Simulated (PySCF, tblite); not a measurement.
**C3H9FGeSi: geometry, infrared bands and NMR shifts**

Aim: predict the infrared bands and NMR shifts of C3H9FGeSi (`[F][GeH2][C@@H]1CC[SiH2]1`).

The runs use tblite 0.8.0 and PySCF 2.14.0, with density-fitted response routines of our own; the level of theory stands in each step. All values are computed, except where a source is named. Atoms are numbered from 0 throughout.

## 1. Starting geometry

15 atoms, charge 0, multiplicity 1; geometry from: force field or distance geometry start.

Bonds of the start (Å): F0–Ge1 1.75, Ge1–C2 1.90, C2–C3 1.52, C3–C4 1.52, C4–Si5 1.86, Si5–C2 1.85, Ge1–H6 1.56, Ge1–H7 1.55, C2–H8 1.11, C3–H9 1.10, C3–H10 1.11, C4–H11 1.10, C4–H12 1.09, Si5–H13 1.46, Si5–H14 1.46.

## 2. Optimising the geometry with GFN2-xTB

What the job is given:

```
{"job": {"kind": "relax", "xc": "GFN2-xTB", "basis": "xTB"}, "charge": 0, "multiplicity": 1}
F      1.722400    -0.323700     1.957400
Ge     1.871500    -0.346800     0.210300
C      0.310000     0.182000    -0.735000
C     -0.525200     1.217400     0.001200
C     -1.166600     0.125400     0.834700
Si    -1.167800    -0.938000    -0.696500
H      2.984600     0.698000    -0.122900
H      2.449200    -1.720100    -0.229700
H      0.549300     0.469000    -1.782800
H      0.062800     1.951300     0.573500
H     -1.225800     1.682500    -0.727000
H     -2.194000     0.324200     1.181900
H     -0.566100    -0.343100     1.615600
H     -0.911300    -2.348300    -0.423700
H     -2.197300    -0.621800    -1.679000
```

Started as:

```sh
$ OMP_NUM_THREADS=1 python probes_run.py task.json out
```

One launch serves the whole session: the jobs run in the order shown.

What it wrote:

```text
step      E/eV     max force
  0    -527.31742    2.841
  1    -527.56291    1.216
  2    -527.69758    1.102
  3    -527.84193    0.796
  4    -527.89479    0.683
  5    -527.94380    0.427
  6    -527.96802    0.438
  7    -527.99370    0.529
  8    -528.01149    0.508
  9    -528.02419    0.283
 10    -528.03281    0.262
 11    -528.04025    0.231
 12    -528.04945    0.363
 13    -528.05995    0.355
 14    -528.06861    0.215
 15    -528.07441    0.215
 16    -528.07823    0.192
 17    -528.08215    0.183
 18    -528.08771    0.217
 19    -528.09397    0.210
 20    -528.09975    0.226
 21    -528.10501    0.216
 22    -528.11055    0.167
 23    -528.11629    0.222
 24    -528.12156    0.188
 25    -528.12555    0.159
 26    -528.12870    0.157
 27    -528.13212    0.164
 28    -528.13602    0.188
 29    -528.13976    0.146
 30    -528.14273    0.125
 31    -528.14506    0.126
 32    -528.14716    0.127
 33    -528.14912    0.109
 34    -528.15087    0.102
 35    -528.15233    0.112
 36    -528.15360    0.094
 37    -528.15486    0.097
 38    -528.15614    0.101
 39    -528.15723    0.081
 40    -528.15799    0.066
 41    -528.15847    0.086
 42    -528.15902    0.071
 43    -528.15972    0.067
 44    -528.16062    0.053
 45    -528.16126    0.067
 46    -528.16194    0.066
 47    -528.16255    0.064
 48    -528.16325    0.055
 49    -528.16388    0.062
 50    -528.16434    0.064
 51    -528.16469    0.049
 52    -528.16507    0.056
 53    -528.16558    0.063
 54    -528.16619    0.067
 55    -528.16674    0.051
 56    -528.16707    0.041
 57    -528.16728    0.037
 58    -528.16749    0.046
 59    -528.16776    0.044
 60    -528.16803    0.042
 61    -528.16824    0.032
 62    -528.16838    0.036
 63    -528.16852    0.039
 64    -528.16877    0.041
 65    -528.16911    0.059
 66    -528.16953    0.056
 67    -528.16987    0.043
 68    -528.17011    0.043
 69    -528.17039    0.048
 70    -528.17087    0.090
 71    -528.17177    0.139
 72    -528.17211    0.187
 73    -528.17436    0.098
 74    -528.17561    0.060
 75    -528.17630    0.077
 76    -528.17710    0.076
 77    -528.17777    0.096
 78    -528.17894    0.088
 79    -528.18045    0.128
 80    -528.18267    0.107
 81    -528.18434    0.076
 82    -528.18166    0.276
 83    -528.18547    0.066
 84    -528.18591    0.056
 85    -528.18732    0.072
 86    -528.18814    0.066
 87    -528.18950    0.066
 88    -528.19021    0.056
 89    -528.19129    0.053
 90    -528.19191    0.052
 91    -528.19223    0.036
 92    -528.19239    0.026
 93    -528.19251    0.027
 94    -528.19265    0.028
 95    -528.19287    0.033
 96    -528.19304    0.025
 97    -528.19316    0.025
 98    -528.19323    0.017
 99    -528.19327    0.016
100    -528.19332    0.021
101    -528.19339    0.022
102    -528.19346    0.021
103    -528.19354    0.024
104    -528.19360    0.018
105    -528.19363    0.011
106    -528.19365    0.009
```

The steps of the relaxation: (not every step is listed)

| step | energy from step 0 (eV) | largest force (eV/Å) |
| --- | --- | --- |
| 0 | 0.0000 | 2.8411 |
| 1 | -0.2455 | 1.2161 |
| 2 | -0.3802 | 1.1018 |
| 3 | -0.5245 | 0.7963 |
| 4 | -0.5774 | 0.6828 |
| 5 | -0.6264 | 0.4271 |
| 6 | -0.6506 | 0.4378 |
| 7 | -0.6763 | 0.5286 |
| 8 | -0.6941 | 0.5080 |
| 17 | -0.7647 | 0.1829 |
| 26 | -0.8113 | 0.1566 |
| 35 | -0.8349 | 0.1125 |
| 44 | -0.8432 | 0.0528 |
| 53 | -0.8482 | 0.0627 |
| 62 | -0.8510 | 0.0363 |
| 71 | -0.8544 | 0.1390 |
| 80 | -0.8653 | 0.1069 |
| 89 | -0.8739 | 0.0533 |
| 98 | -0.8758 | 0.0172 |
| 101 | -0.8760 | 0.0222 |
| 102 | -0.8760 | 0.0213 |
| 103 | -0.8761 | 0.0244 |
| 104 | -0.8762 | 0.0180 |
| 105 | -0.8762 | 0.0114 |
| 106 | -0.8762 | 0.0093 |

Close pairs (by a distance rule), those that changed most:

| bond | before (Å) | after (Å) | change (Å) |
| --- | --- | --- | --- |
| C2–Si5 | 1.855 | 1.921 | +0.067 |
| Ge1–C2 | 1.900 | 1.967 | +0.066 |
| Ge1–H6 | 1.563 | 1.514 | -0.048 |
| C4–Si5 | 1.864 | 1.912 | +0.047 |
| Ge1–H7 | 1.553 | 1.513 | -0.041 |
| C3–C4 | 1.516 | 1.541 | +0.025 |
| C2–C3 | 1.520 | 1.544 | +0.023 |
| C2–H8 | 1.112 | 1.090 | -0.023 |

The next job starts from the end point, and lists it.

## 3. Harmonic vibrations with GFN2-xTB

What the job is given:

```
{"job": {"kind": "ir", "xc": "GFN2-xTB", "basis": "xTB"}, "charge": 0, "multiplicity": 1}
F      2.148330    -1.039042     1.271067
Ge     2.138601    -0.271612    -0.310817
C      0.254240     0.162018    -0.670764
C     -0.386466     1.126942     0.349764
C     -1.738462     0.418712     0.562291
Si    -1.093983    -1.157594    -0.306072
H      3.082445     0.884077    -0.053861
H      2.808283    -1.330697    -1.158121
H      0.175261     0.548993    -1.686514
H      0.184481     1.144364     1.280515
H     -0.474337     2.152162    -0.010733
H     -2.540951     0.920644     0.023981
H     -2.040407     0.347990     1.604406
H     -0.715915    -2.258278     0.575781
H     -1.805536    -1.640689    -1.492836
```

What it wrote:

```text
mode    cm-1     km/mol
  1      30.9      2.16
  2      69.4      2.05
  3     115.3      4.37
  4     148.3      1.37
  5     246.0     12.15
  6     390.5     14.23
  7     421.2     22.65
  8     433.0     38.80
  9     466.3    109.51
 10     518.9     59.41
 11     557.7     25.48
 12     581.9     13.53
 13     615.2    192.20
 14     672.4    117.89
 15     700.5     93.01
 16     730.5    196.85
 17     764.7    258.50
 18     790.4    265.55
 19     833.3     66.38
 20     884.4     39.59
 21     988.9      3.70
 22    1026.9     25.21
 23    1029.3      7.61
 24    1069.6     28.32
 25    1170.2      9.37
 26    1207.0      5.00
 27    1227.1      0.44
 28    1285.1      2.65
 29    1464.6      0.77
 30    1488.5      0.42
 31    1849.6    355.88
 32    1922.3    601.55
 33    2239.1    387.21
 34    2288.4    257.11
 35    2950.2     15.78
 36    2960.0     37.94
 37    2981.5     40.39
 38    2997.8     57.62
 39    3013.8     27.12
```

Which atoms move in the most intense modes:

```
cm⁻¹  km/mol                                 atoms
 615   192.2                    H13 44 %, H14 40 %
 730   196.8  C4 24 %, H12 20 %, Si5 20 %, C2 18 %
 765   258.5                    H14 43 %, H13 39 %
 790   265.6                      H7 43 %, H6 41 %
1850   355.9                      H6 57 %, H7 42 %
1922   601.5                      H7 57 %, H6 41 %
2239   387.2                              H14 96 %
2288   257.1                              H13 96 %
```

## 4. Nuclear shieldings: PBE0/pcSseg-1

The job, as its differences from that of step 3:

```diff
@@ -1,2 +1,2 @@
-{"job": {"kind": "ir", "xc": "GFN2-xTB", "basis": "xTB"}, "charge": 0, "multiplicity": 1}
+{"job": {"kind": "nmr", "xc": "PBE0", "basis": "pcSseg-1"}, "charge": 0, "multiplicity": 1}
 F      2.148330    -1.039042     1.271067
```

With the program's defaults for keys left out, this is: GIAO PBE0/pcSseg-1 NMR shielding, non-relativistic, gas phase.

What it wrote:

```text
coarse grid: 56920 points
cycle   1  E = -2585.0686076058  dE = -2.347e-01  |g| = 1.098e+00  |ddm| = 3.546e+00
cycle   2  E = -2584.8734727095  dE =  1.951e-01  |g| = 1.520e+00  |ddm| = 1.578e+00
cycle   3  E = -2585.1981015904  dE = -3.246e-01  |g| = 2.053e-01  |ddm| = 1.104e+00
cycle   4  E = -2585.2038255531  dE = -5.724e-03  |g| = 6.569e-02  |ddm| = 1.429e-01
cycle   5  E = -2585.2042987311  dE = -4.732e-04  |g| = 1.441e-02  |ddm| = 5.031e-02
cycle   6  E = -2585.2043507812  dE = -5.205e-05  |g| = 4.346e-03  |ddm| = 1.863e-02
cycle   7  E = -2585.2043547134  dE = -3.932e-06  |g| = 7.157e-04  |ddm| = 4.031e-03
final grid: 118544 points
cycle   8  E = -2585.2043531939  dE = -6.789e-08  |g| = 8.178e-04  |ddm| = 2.510e-03
cycle   9  E = -2585.2043531307  dE =  6.325e-08  |g| = 9.986e-04  |ddm| = 1.686e-03
cycle  10  E = -2585.2043533382  dE = -2.075e-07  |g| = 9.071e-05  |ddm| = 8.815e-04
cycle  11  E = -2585.2043533401  dE = -1.998e-09  |g| = 2.029e-05  |ddm| = 1.106e-04
cycle  12  E = -2585.2043533402  dE = -6.503e-11  |g| = 3.603e-06  |ddm| = 1.545e-05
converged SCF energy = -2585.2043533402

GIAO shielding tensors (ppm)
atom      isotropic    diamagn.    paramagn.     s11        s22        s33       span
  0 F      437.044     477.438     -40.393    397.185    436.837    477.111     79.926
  1 Ge    1295.403    2753.175   -1457.773   1147.850   1288.353   1450.005    302.155
  2 C      170.785     257.036     -86.251    155.225    168.977    188.153     32.928
  3 C      161.819     249.238     -87.419    138.787    165.636    181.035     42.248
  4 C      175.194     253.443     -78.249    150.885    175.018    199.678     48.793
  5 Si     376.823     879.743    -502.920    346.800    354.766    428.904     82.105
  6 H       26.173      27.751      -1.578     19.665     21.482     37.371     17.706
  7 H       26.274      27.522      -1.248     19.888     21.418     37.514     17.626
  8 H       29.963      32.327      -2.363     25.969     28.842     35.079      9.111
  9 H       28.886      32.217      -3.331     24.244     29.909     32.506      8.262
 10 H       29.172      31.246      -2.074     24.276     27.336     35.905     11.628
 11 H       29.820      30.404      -0.584     26.371     27.237     35.852      9.481
 12 H       30.181      30.294      -0.113     25.965     27.057     37.520     11.555
 13 H       26.576      29.223      -2.647     23.401     25.848     30.477      7.076
 14 H       26.679      29.216      -2.537     23.839     24.071     32.127      8.288
```

Run time: 46 s. Hardware: 1 thread of Arm Neoverse N1, shared host; peak memory 0.85 GiB.

The references, computed at this level on geometries of the same kind, shield at (ppm): 1H TMS 31.72, 13C TMS 186.9, 29Si TMS 349.2, 19F CFCl3 170.9, 73Ge GeMe4 1331. Their shielding less the atom's gives the shift. The references are single molecules in the gas phase, so shifts against H2O, NH3, PH3, H3PO4 or CFCl3 are not on the usual liquid scales and can be off by tens of ppm.

```
atoms                                                environment  σ (ppm)  δ (ppm)
   C3                                          sp3 CH2 in a ring    161.8     25.1
   C2                                 sp3 CH bonded to Ge and Si    170.8     16.1
   C4                                       sp3 CH2 bonded to Si    175.2     11.7
   H6                     hydrogen on a germanium bonded to C, F    26.17     5.54
   H7                     hydrogen on a germanium bonded to C, F    26.27     5.44
  H13  hydrogen on a silicon bonded to 2 C, in a 4-membered ring    26.58     5.14
  H14  hydrogen on a silicon bonded to 2 C, in a 4-membered ring    26.68     5.04
   H9                           hydrogen on an sp3 CH2 in a ring    28.89     2.83
  H10                           hydrogen on an sp3 CH2 in a ring    29.17     2.54
  H11                        hydrogen on an sp3 CH2 bonded to Si    29.82     1.90
   H8                  hydrogen on an sp3 CH bonded to Ge and Si    29.96     1.75
  H12                        hydrogen on an sp3 CH2 bonded to Si    30.18     1.54
   F0                                      fluorine bonded to Ge    437.0   -266.1
  Ge1                              germanium bonded to C, F, 2 H     1295       36
  Si5           silicon bonded to 2 C, 2 H, in a 4-membered ring    376.8    -27.7
```

The run also stored atomic charges by several schemes (e):

| atoms | Mulliken | IAO | Hirshfeld | ESP fit |
| --- | --- | --- | --- | --- |
| F0 | -0.52 | -0.56 | -0.27 | -0.33 |
| Ge1 | 0.80 | 0.92 | 0.42 | 0.42 |
| C2 | -0.83 | -0.63 | -0.19 | -0.37 |
| C3 | -0.15 | -0.24 | -0.07 | 0.05 |
| C4 | -0.50 | -0.54 | -0.16 | -0.35 |
| Si5 | 0.68 | 0.75 | 0.35 | 0.46 |

Mayer bond orders: F0–Ge1 0.76, Ge1–C2 0.91, C2–C3 0.95, C3–C4 1.00, C4–Si5 0.94, Si5–C2 0.85.

Ring of atoms C2, C3, C4, Si5: NICS(0) 1.4, NICS(1) 0.0, NICS(1)zz 6.4 ppm (means of both faces).

## 5. Outcome

| quantity | value |
| --- | --- |
| strongest single infrared mode (GFN2-xTB) | 1922 cm⁻¹, 602 km/mol |
| zero-point energy (GFN2-xTB) | 64.5 kcal/mol |
| 13C shifts against TMS (PBE0/pcSseg-1) | 25.1, 16.1, 11.7 ppm |
| 1H shifts against TMS (PBE0/pcSseg-1) | 5.54, 5.44, 5.14, 5.04, 2.83, 2.54, 1.90, 1.75, 1.54 ppm |
| 19F shifts against CFCl3 (PBE0/pcSseg-1) | -266.1 ppm |
| 73Ge shifts against GeMe4 (PBE0/pcSseg-1) | 36 ppm |
| 29Si shifts against TMS (PBE0/pcSseg-1) | -27.7 ppm |

Over 106 steps the energy fell by 0.876 eV; of the close pairs, C2–Si5 changed most, 1.855 to 1.921 Å. No mode is imaginary among the 39: a minimum at this level. The strongest single mode, at 1922 cm⁻¹, moves mainly H7 and H6. Unscaled tight-binding wavenumbers are off by several per cent, some by more. Its intensities can rank the bands wrongly. At PBE0/pcSseg-1: Shielding is most anisotropic at Ge1 (span 302 ppm, paramagnetic term -1458 ppm). Spin-orbit coupling is left out, which matters for shieldings and couplings at and beside the heavy atoms.
